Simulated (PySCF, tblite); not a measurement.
# C5H9FGeSi: geometry, infrared bands and NMR shifts

Wanted: the infrared bands and NMR shifts of C5H9FGeSi (`CC#C[Si@H]1[CH2][Ge@H]([F])[CH2]1`), by calculation.

Programs: tblite 0.8.0 and PySCF 2.14.0, with density-fitted response routines of our own. Each step states its level of theory. These are calculated values for one molecule in the gas phase, unless marked as measured. Atoms count from 0, in the outputs and in this text.

**1. The starting structure**

17 atoms, charge 0, multiplicity 1; geometry from: force field or distance geometry start.

Bonds of the start (Å): C0–C1 1.49, C1–C2 1.19, C2–Si3 1.84, Si3–C4 1.91, C4–Ge5 1.95, Ge5–F6 1.72, Ge5–C7 1.96, C7–Si3 1.89, C0–H8 1.12, C0–H9 1.12, C0–H10 1.10, Si3–H11 1.44, C4–H12 1.09, C4–H13 1.10, Ge5–H14 1.56, C7–H15 1.10, C7–H16 1.12.

**2. Relaxing the molecule with GFN2-xTB**

What the job is given:

```
{"job": {"kind": "relax", "xc": "GFN2-xTB", "basis": "xTB"}, "charge": 0, "multiplicity": 1}
C      3.455600     0.655400    -0.182200
C      2.054400     0.260300    -0.477000
C      0.929900    -0.063100    -0.699800
Si    -0.811600    -0.534200    -1.051500
C     -1.534200    -1.572600     0.373200
Ge    -1.564600     0.124100     1.338700
F     -2.788600     0.308500     2.537300
C     -1.990500     0.806800    -0.445500
H      3.488000     1.396500     0.660500
H      4.055800    -0.223400     0.159700
H      3.856900     1.073200    -1.120800
H     -1.044900    -1.059100    -2.369600
H     -2.514600    -1.997600     0.146800
H     -0.758900    -2.248400     0.750500
H     -0.143100     0.654900     1.698700
H     -1.642100     1.831800    -0.617100
H     -3.054600     0.598700    -0.711600
```

Launch:

```console
OMP_NUM_THREADS=1 python probes_run.py task.json out
```

The driver reads the jobs from task.json and runs them one after another.

The program printed:

```text
step      E/eV     max force
  0    -641.95698    2.946
  1    -642.02042    4.721
  2    -642.21249    1.294
  3    -642.30449    1.298
  4    -642.40952    1.557
  5    -642.47325    0.761
  6    -642.50245    0.469
  7    -642.51700    0.442
  8    -642.52972    0.411
  9    -642.54602    0.360
 10    -642.56551    0.368
 11    -642.58385    0.336
 12    -642.59655    0.224
 13    -642.60407    0.207
 14    -642.61069    0.240
 15    -642.61906    0.301
 16    -642.62701    0.227
 17    -642.63302    0.239
 18    -642.63813    0.227
 19    -642.64435    0.275
 20    -642.65239    0.314
 21    -642.66118    0.265
 22    -642.66931    0.327
 23    -642.67731    0.338
 24    -642.68689    0.361
 25    -642.69908    0.363
 26    -642.71205    0.354
 27    -642.72228    0.247
 28    -642.72852    0.161
 29    -642.73273    0.148
 30    -642.73646    0.160
 31    -642.73962    0.160
 32    -642.74211    0.126
 33    -642.74405    0.118
 34    -642.74573    0.131
 35    -642.74757    0.140
 36    -642.75060    0.169
 37    -642.75376    0.192
 38    -642.75630    0.121
 39    -642.75798    0.107
 40    -642.75957    0.126
 41    -642.76175    0.212
 42    -642.76472    0.239
 43    -642.76754    0.161
 44    -642.76936    0.093
 45    -642.77036    0.090
 46    -642.77113    0.129
 47    -642.77204    0.113
 48    -642.77332    0.110
 49    -642.77459    0.089
 50    -642.77578    0.121
 51    -642.77760    0.144
 52    -642.77997    0.153
 53    -642.78287    0.167
 54    -642.78564    0.146
 55    -642.78785    0.098
 56    -642.78953    0.105
 57    -642.79114    0.153
 58    -642.79334    0.213
 59    -642.79674    0.193
 60    -642.80267    0.229
 61    -642.80733    0.213
 62    -642.81075    0.178
 63    -642.81383    0.119
 64    -642.81669    0.172
 65    -642.81990    0.200
 66    -642.82372    0.169
 67    -642.83103    0.182
 68    -642.83502    0.170
 69    -642.83948    0.172
 70    -642.84229    0.180
 71    -642.84377    0.219
 72    -642.84551    0.154
 73    -642.84700    0.069
 74    -642.84780    0.076
 75    -642.84897    0.104
 76    -642.85019    0.093
 77    -642.85126    0.068
 78    -642.85193    0.065
 79    -642.85258    0.068
 80    -642.85317    0.063
 81    -642.85376    0.068
 82    -642.85443    0.071
 83    -642.85501    0.060
 84    -642.85552    0.045
 85    -642.85587    0.051
 86    -642.85616    0.061
 87    -642.85646    0.052
 88    -642.85673    0.033
 89    -642.85695    0.064
 90    -642.85710    0.056
 91    -642.85725    0.059
 92    -642.85739    0.029
 93    -642.85750    0.030
 94    -642.85759    0.036
 95    -642.85771    0.051
 96    -642.85789    0.060
 97    -642.85810    0.051
 98    -642.85827    0.030
 99    -642.85837    0.027
100    -642.85846    0.024
101    -642.85860    0.028
102    -642.85878    0.025
103    -642.85892    0.026
104    -642.85901    0.026
105    -642.85908    0.019
106    -642.85915    0.021
107    -642.85922    0.016
108    -642.85925    0.012
109    -642.85928    0.019
110    -642.85931    0.015
111    -642.85934    0.012
112    -642.85937    0.015
113    -642.85940    0.014
114    -642.85942    0.011
115    -642.85943    0.005
```

Step by step: (not every step is listed)

| step | energy from step 0 (eV) | largest force (eV/Å) |
| --- | --- | --- |
| 0 | 0.0000 | 2.9458 |
| 1 | -0.0634 | 4.7209 |
| 2 | -0.2555 | 1.2939 |
| 3 | -0.3475 | 1.2980 |
| 4 | -0.4525 | 1.5566 |
| 5 | -0.5163 | 0.7611 |
| 6 | -0.5455 | 0.4689 |
| 7 | -0.5600 | 0.4424 |
| 8 | -0.5727 | 0.4106 |
| 18 | -0.6812 | 0.2268 |
| 28 | -0.7715 | 0.1606 |
| 38 | -0.7993 | 0.1206 |
| 48 | -0.8163 | 0.1101 |
| 58 | -0.8364 | 0.2125 |
| 68 | -0.8780 | 0.1703 |
| 78 | -0.8949 | 0.0651 |
| 88 | -0.8997 | 0.0334 |
| 98 | -0.9013 | 0.0303 |
| 108 | -0.9023 | 0.0121 |
| 110 | -0.9023 | 0.0148 |
| 111 | -0.9024 | 0.0122 |
| 112 | -0.9024 | 0.0153 |
| 113 | -0.9024 | 0.0137 |
| 114 | -0.9024 | 0.0106 |
| 115 | -0.9024 | 0.0052 |

Close pairs (by a distance rule), those that changed most:

| bond | before (Å) | after (Å) | change (Å) |
| --- | --- | --- | --- |
| Si3–Ge5 | 2.591 | 2.766 | +0.175 |
| Ge5–F6 | 1.723 | 1.778 | +0.055 |
| C4–Ge5 | 1.952 | 1.997 | +0.045 |
| Si3–C7 | 1.886 | 1.928 | +0.042 |
| C0–C1 | 1.485 | 1.444 | -0.041 |
| Ge5–C7 | 1.957 | 1.997 | +0.040 |
| C0–H8 | 1.123 | 1.090 | -0.033 |
| C7–H16 | 1.116 | 1.086 | -0.031 |

The end geometry stands in the next job.

**3. Harmonic vibrations with GFN2-xTB**

What the job is given:

```
{"job": {"kind": "ir", "xc": "GFN2-xTB", "basis": "xTB"}, "charge": 0, "multiplicity": 1}
C      3.708177     0.504576    -0.785467
C      2.294116     0.210305    -0.771362
C      1.113643    -0.034598    -0.757611
Si    -0.691720    -0.404895    -0.743020
C     -1.183496    -1.475895     0.782784
Ge    -2.365124     0.002016     1.421196
F     -4.055829    -0.452437     1.111641
C     -1.713539     1.103220    -0.111816
H      3.935513     1.274922    -0.048961
H      4.277984    -0.393297    -0.547423
H      4.003052     0.859888    -1.772530
H     -1.158533    -0.947259    -2.022505
H     -1.705400    -2.398086     0.544939
H     -0.356114    -1.719567     1.442445
H     -2.502471     0.477428     2.871303
H     -1.113079     1.965103     0.163563
H     -2.494177     1.440607    -0.787085
```

The program printed:

```text
mode    cm-1     km/mol
  1       1.5      0.01
  2      27.4      1.55
  3      59.3      0.85
  4      82.1      5.42
  5     148.1      0.15
  6     155.8     14.47
  7     215.5     24.59
  8     217.6      6.60
  9     292.9      1.99
 10     319.0      1.28
 11     321.4      3.45
 12     445.3    137.18
 13     480.5     17.86
 14     518.2      6.72
 15     518.5     19.44
 16     566.3      9.18
 17     569.6     38.80
 18     596.7      3.79
 19     598.0    206.20
 20     614.4     63.71
 21     684.9    275.13
 22     722.1    126.28
 23     724.5    307.09
 24     888.2      1.59
 25     924.6     13.03
 26    1013.6      6.89
 27    1014.2      6.63
 28    1035.8      0.48
 29    1037.8     59.59
 30    1110.5      8.31
 31    1381.3      2.71
 32    1422.5      3.37
 33    1424.1      7.33
 34    1446.2      7.11
 35    1447.1      7.45
 36    1735.2    709.54
 37    2224.2    389.05
 38    2319.7    273.82
 39    3005.2     15.13
 40    3005.5     14.98
 41    3008.8      0.27
 42    3010.9      2.48
 43    3011.4     51.81
 44    3011.7     32.64
 45    3013.4     25.29
```

Which atoms move in the most intense modes:

| cm⁻¹ | km/mol | atoms |
| --- | --- | --- |
| 445 | 137.2 | F6 77 %, Ge5 18 % |
| 598 | 206.2 | C4 17 %, C7 16 %, H11 15 %, Si3 14 % |
| 685 | 275.1 | C4 17 %, C7 17 %, H13 12 %, H15 12 % |
| 722 | 126.3 | Si3 31 %, C7 24 %, C4 21 % |
| 724 | 307.1 | Si3 30 %, C4 24 %, C7 21 % |
| 1735 | 709.5 | H14 98 % |
| 2224 | 389.1 | H11 97 % |
| 2320 | 273.8 | C1 53 %, C2 46 % |

**4. Nuclear shieldings: PBE0/pcSseg-1**

The job, as its differences from that of step 3:

```diff
@@ -1,2 +1,2 @@
-{"job": {"kind": "ir", "xc": "GFN2-xTB", "basis": "xTB"}, "charge": 0, "multiplicity": 1}
+{"job": {"kind": "nmr", "xc": "PBE0", "basis": "pcSseg-1"}, "charge": 0, "multiplicity": 1}
 C      3.708177     0.504576    -0.785467
```

Method: GIAO PBE0/pcSseg-1 NMR shielding, non-relativistic, gas phase.

The program printed:

```text
coarse grid: 67280 points
cycle   1  E = -2661.1265103065  dE =  6.628e-02  |g| = 1.171e+00  |ddm| = 4.133e+00
cycle   2  E = -2660.9381176700  dE =  1.884e-01  |g| = 1.573e+00  |ddm| = 1.943e+00
cycle   3  E = -2661.2911924766  dE = -3.531e-01  |g| = 2.458e-01  |ddm| = 1.293e+00
cycle   4  E = -2661.3001327652  dE = -8.940e-03  |g| = 8.891e-02  |ddm| = 2.305e-01
cycle   5  E = -2661.3013212002  dE = -1.188e-03  |g| = 4.382e-02  |ddm| = 8.493e-02
cycle   6  E = -2661.3017642298  dE = -4.430e-04  |g| = 7.573e-03  |ddm| = 3.518e-02
cycle   7  E = -2661.3017774167  dE = -1.319e-05  |g| = 2.473e-03  |ddm| = 9.244e-03
cycle   8  E = -2661.3017790239  dE = -1.607e-06  |g| = 4.275e-04  |ddm| = 3.099e-03
final grid: 140960 points
cycle   9  E = -2661.3017902892  dE = -2.465e-08  |g| = 5.002e-04  |ddm| = 2.134e-03
cycle  10  E = -2661.3017902546  dE =  3.461e-08  |g| = 6.395e-04  |ddm| = 1.388e-03
cycle  11  E = -2661.3017903477  dE = -9.315e-08  |g| = 1.051e-04  |ddm| = 7.268e-04
cycle  12  E = -2661.3017903505  dE = -2.818e-09  |g| = 2.175e-05  |ddm| = 9.644e-05
cycle  13  E = -2661.3017903506  dE = -1.164e-10  |g| = 5.518e-06  |ddm| = 2.047e-05
converged SCF energy = -2661.3017903506

GIAO shielding tensors (ppm)
atom      isotropic    diamagn.    paramagn.     s11        s22        s33       span
  0 C      180.917     251.565     -70.648    172.531    172.744    197.476     24.945
  1 C       70.689     276.374    -205.686    -23.255    -18.271    253.591    276.846
  2 C      101.830     255.971    -154.141     14.048     18.860    272.583    258.535
  3 Si     388.397     882.059    -493.663    366.950    384.711    413.529     46.579
  4 C      164.977     259.152     -94.175    131.909    174.800    188.221     56.312
  5 Ge    1217.944    2756.957   -1539.013   1099.104   1193.880   1360.849    261.745
  6 F      378.171     473.532     -95.361    344.186    372.934    417.391     73.205
  7 C      164.935     259.135     -94.200    131.755    174.778    188.272     56.516
  8 H       29.617      29.506       0.111     24.489     28.180     36.183     11.695
  9 H       29.587      27.651       1.936     24.527     27.905     36.329     11.803
 10 H       29.582      26.381       3.202     24.507     27.785     36.455     11.948
 11 H       26.433      29.568      -3.135     22.949     24.697     31.655      8.706
 12 H       30.147      30.395      -0.248     25.655     27.587     37.200     11.546
 13 H       30.247      32.898      -2.651     25.752     28.468     36.522     10.770
 14 H       24.913      27.747      -2.834     17.819     20.632     36.287     18.467
 15 H       30.244      32.906      -2.662     25.739     28.478     36.515     10.776
 16 H       30.145      30.405      -0.261     25.650     27.594     37.190     11.540
```

Run time: 48 s. Hardware: 1 thread of Arm Neoverse V1, shared host; peak memory 0.88 GiB.

Shifts follow as δ = σ(reference) − σ, with reference shieldings (ppm) from runs at the same level and on the same kind of geometry: 1H TMS 31.72, 13C TMS 186.9, 29Si TMS 349.2, 19F CFCl3 170.9, 73Ge GeMe4 1331. The references are single molecules in the gas phase, so shifts against H2O, NH3, PH3, H3PO4 or CFCl3 are not on the usual liquid scales and can be off by tens of ppm. Atoms listed in one row are averaged.

| atoms | environment | σ (ppm) | δ (ppm) |
| --- | --- | --- | --- |
| C1 | alkyne carbon | 70.7 | 116.2 |
| C2 | alkyne carbon | 101.8 | 85.1 |
| C4, C7 | sp3 CH2 bonded to Ge and Si | 165.0 | 22.0 |
| C0 | propargylic methyl carbon | 180.9 | 6.0 |
| H14 | hydrogen on a germanium bonded to 2 C, F, in a 4-membered ring | 24.91 | 6.80 |
| H11 | hydrogen on a silicon bonded to 3 C, in a 4-membered ring | 26.43 | 5.28 |
| H8, H9, H10 | hydrogen on a propargylic methyl carbon | 29.60 | 2.12 |
| H12, H16 | hydrogen on an sp3 CH2 bonded to Ge and Si | 30.15 | 1.57 |
| H13, H15 | hydrogen on an sp3 CH2 bonded to Ge and Si | 30.25 | 1.47 |
| Si3 | silicon bonded to 3 C, H, in a 4-membered ring | 388.4 | -39.2 |
| Ge5 | germanium bonded to 2 C, F, H, in a 4-membered ring | 1218 | 113 |
| F6 | fluorine bonded to Ge | 378.2 | -207.2 |

Charges from the same density, by scheme (e):

| atoms | Mulliken | IAO | Hirshfeld | ESP fit |
| --- | --- | --- | --- | --- |
| C0 | -0.16 | -0.44 | -0.09 | -0.58 |
| C1 | -0.14 | 0.01 | -0.02 | 0.39 |
| C2 | -0.41 | -0.38 | -0.19 | -0.74 |
| Si3 | 0.91 | 0.93 | 0.37 | 0.99 |
| C4, C7 | -0.79 | -0.81 | -0.25 | -0.74 |
| Ge5 | 0.83 | 1.05 | 0.47 | 0.80 |
| F6 | -0.51 | -0.54 | -0.28 | -0.39 |

Mayer bond orders: C0–C1 1.18, C1–C2 2.49, C2–Si3 1.02, Si3–C4 0.84, C4–Ge5 0.95, Ge5–F6 0.80, Ge5–C7 0.95, C7–Si3 0.84.

Ring of atoms Si3, C4, Ge5, C7: NICS(0) 0.5, NICS(1) -0.9, NICS(1)zz 5.1 ppm (means of both faces).

**5. Results**

| quantity | value |
| --- | --- |
| strongest single infrared mode (GFN2-xTB) | 1735 cm⁻¹, 710 km/mol |
| zero-point energy (GFN2-xTB) | 72.0 kcal/mol |
| 13C shifts against TMS (PBE0/pcSseg-1, means over atoms taken as alike) | 116.2, 85.1, 22.0, 6.0 ppm |
| 1H shifts against TMS (PBE0/pcSseg-1, means over atoms taken as alike) | 6.80, 5.28, 2.12, 1.57, 1.47 ppm |
| 29Si shifts against TMS (PBE0/pcSseg-1) | -39.2 ppm |
| 73Ge shifts against GeMe4 (PBE0/pcSseg-1) | 113 ppm |
| 19F shifts against CFCl3 (PBE0/pcSseg-1) | -207.2 ppm |

What this shows: Over 115 steps the energy fell by 0.902 eV; of the close pairs, Si3–Ge5 changed most, 2.591 to 2.766 Å. No mode is imaginary among the 45: a minimum at this level. The strongest single mode, at 1735 cm⁻¹, moves mainly H14. GFN2-xTB is a fitted tight-binding method: band positions and strengths are rough. Its intensities can rank the bands wrongly. At PBE0/pcSseg-1: Shielding is most anisotropic at C1 (span 277 ppm, paramagnetic term -206 ppm). Spin-orbit coupling is left out, which matters for shieldings and couplings at and beside the heavy atoms.
